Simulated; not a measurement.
# Si2S: the cost of one run

Program: an electronic-structure code. Level of theory: DFT PBE+D3(BJ), scalar-relativistic, plane waves, PAW. These are calculated values, not measurements.

18 further runs of the same task are left out: 18 set aside as unsound or not needed.

### 1 The structure to begin with

The structure is trigonal, space group P3m1 (No. 156). Conventional cell: a = 3.848 Å, b = 3.848 Å, c = 17.471 Å, α = 90.00°, β = 90.00°, γ = 120.00°. Si (site symmetry 3m) is surrounded by 3 Si at 2.27 Å and 1 S at 2.31 Å. Si (site symmetry 3m) has 3 Si at 2.27 Å as nearest neighbours. Around S (site symmetry 3m) lie 1 Si at 2.31 Å.

As a file:

```
Si S
1.0
     3.84753    0.00000    0.00000
    -1.92376    3.33205    0.00000
     0.00000    0.00000   17.47080
Si S
2 1
Cartesian
  0.0000 2.2214 4.4708
  1.9238 1.1107 4.0000
  0.0000 2.2214 6.7808
```

This is the geometry of the first run shown, built on a cell relaxed beforehand with the same method.

### 2 The scan

Atoms count from 1 in the order of the input.

S is moved along a line over the surface and along the normal, above a rigid substrate.

The axes are (1) position of S3 along the long diagonal of the hexagonal surface cell, from above Si1: 9 values from 0.00 to 5.92 Å, periodic; (2) height of S3 above the plane of Si1: 8 values from −0.30 to 3.91 Å.

Nothing else is relaxed. Points are written as (first, second).

### 3 The run at (0.00 Å, 2.31 Å)

A dipole layer in the vacuum cancels the field that periodic copies would set up if the slab's two faces differ.

Input file input.yaml:

```yaml
crystal:
  lattice:
    - [3.847525473, 0.0, 0.0]
    - [-1.9237627365, 3.3320548013, 0.0]
    - [0.0, 0.0, 17.4707979128]
  atoms:
    - { symbol: Si, position: [0.3333333333, 0.6666666667, 0.2559011864] }
    - { symbol: Si, position: [0.6666666667, 0.3333333333, 0.2289534811] }
    - { symbol: S, position: [0.3333333333, 0.6666666667, 0.3881218217], spin: 2.0 }
basis:
  ecutwfc: 420
kpoints:
  mp_grid: { grid: [9, 9, 1] }
hamiltonian:
  xc: pbe
  pseudopotentials: { kind: paw, paw: { folder: soft_1 } }
  dispersion: d3bj
scf:
  occupations: { method: gaussian, width: 0.1 }
output:
  forces: true
  eigenvalues: true
  populations: true
magnetization:
  spin_polarized: true
efield:
  axis: 3
  dipole_correction: true
  ramp_width: 0.04
```

Command:

```console
dft run input.yaml --threads 1 --pin off --max-ram 3072MiB --backend cpu --events-out ev --progress --plain --runs-dir out
```

**Question.** How long does this run take on 1 thread of Intel Xeon Platinum 8259CL at 2.50GHz (Skylake/Cascade Lake), shared host, and how much memory does it need?

About 21 s, with a peak of 0.42 GiB.
